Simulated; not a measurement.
# Fe3Cu: magnetic order and moments

The task here is to estimate one member of a computed series from the others.

Computed with an electronic-structure code (DFT PBE, scalar-relativistic, plane waves, PAW, unless a step's input says otherwise).

## The starting structure

Symmetry: I4/mmm, No. 139, tetragonal system. Conventional cell: a = 3.620 Å, b = 3.620 Å, c = 7.212 Å, α = 90.00°, β = 90.00°, γ = 90.00°. Fe (site symmetry -4m2) has 8 Fe at 2.55 to 2.56 Å and 4 Cu at 2.55 Å as nearest neighbours. Fe (site symmetry 4/mmm) is surrounded by 8 Fe at 2.55 Å and 4 Cu at 2.56 Å. Cu (site symmetry 4/mmm) is surrounded by 12 Fe at 2.55 to 2.56 Å.

As a file:

```
Fe Cu
1.0
    -1.81007    1.81007    3.60606
     1.81007   -1.81007    3.60606
     1.81007    1.81007   -3.60606
Fe Cu
3 1
Cartesian
  0.0000 1.8101 1.8030
  1.8101 0.0000 1.8030
  0.0000 0.0000 3.6061
  0.0000 0.0000 0.0000
```

The structure comes from the Materials Project (structure only); it is used as listed.

The first run:

The input, input.yaml:

```yaml
crystal:
  lattice:
    - [-1.810074, 1.810074, 3.606063]
    - [1.810074, -1.810074, 3.606063]
    - [1.810074, 1.810074, -3.606063]
  atoms:
    - { symbol: Fe, position: [0.75, 0.25, 0.5], spin: 4.0 }
    - { symbol: Fe, position: [0.25, 0.75, 0.5], spin: 4.0 }
    - { symbol: Fe, position: [0.5, 0.5, 0.0], spin: 4.0 }
    - { symbol: Cu, position: [0.0, 0.0, 0.0] }
basis:
  ecutwfc: 420
kpoints:
  mp_grid: { grid: [8, 8, 8] }
hamiltonian:
  xc: pbe
scf:
  occupations: { method: gaussian, width: 0.1 }
output:
  forces: true
  stress: true
  eigenvalues: true
  populations: true
magnetization:
  spin_polarized: true
```

Started as:

```console
$ dft run input.yaml --threads 1 --pin off --max-ram 2560MiB --backend cpu --events-out ev --progress --plain --runs-dir out
```

Among the steps run: A first look at the start; The base run; Start: no spin polarisation; Magnetic start: ferromagnetic; Magnetic start: large parallel starting moments; Magnetic start: ferrimagnetic in the cell, signs ++-; Magnetic start: ferrimagnetic in the cell, signs +-+; Start: small parallel starting moments.

One table of the session follows, with a row left open; its other results are not shown here.

It belongs to the step «Which state is lowest». 

| start | energy above the lowest (meV/atom) | pressure (GPa) |
| --- | --- | --- |
| ferromagnetic | 0.00 | 0.5 |
| large parallel starting moments | 0.00 | 0.5 |
| small parallel starting moments | 0.00 | 0.5 |
| ferrimagnetic in the cell, signs ++- | ? | ? |
| ferrimagnetic in the cell, signs +-+ | 98.7 | -6.2 |
| no spin | 321 | -19.0 |

Q: Estimate the row for ferrimagnetic in the cell, signs ++- from the others.

As computed: energy above the lowest (meV/atom): 97.7; pressure (GPa): -6.4. In the column «energy above the lowest (meV/atom)» it lies between small parallel starting moments (0.00) and ferrimagnetic in the cell, signs +-+ (98.7).

To keep in mind: Only these starts were tried, so a lower state is not ruled out.

Time and hardware: 8 of the runs behind this (PBE single point; inputs of 4 atoms) took 29 s to 6.3 min of wall time each (median 2.7 min), on one thread of Arm Neoverse V2. The hosts were shared, so the times are rough. The program was a development build.
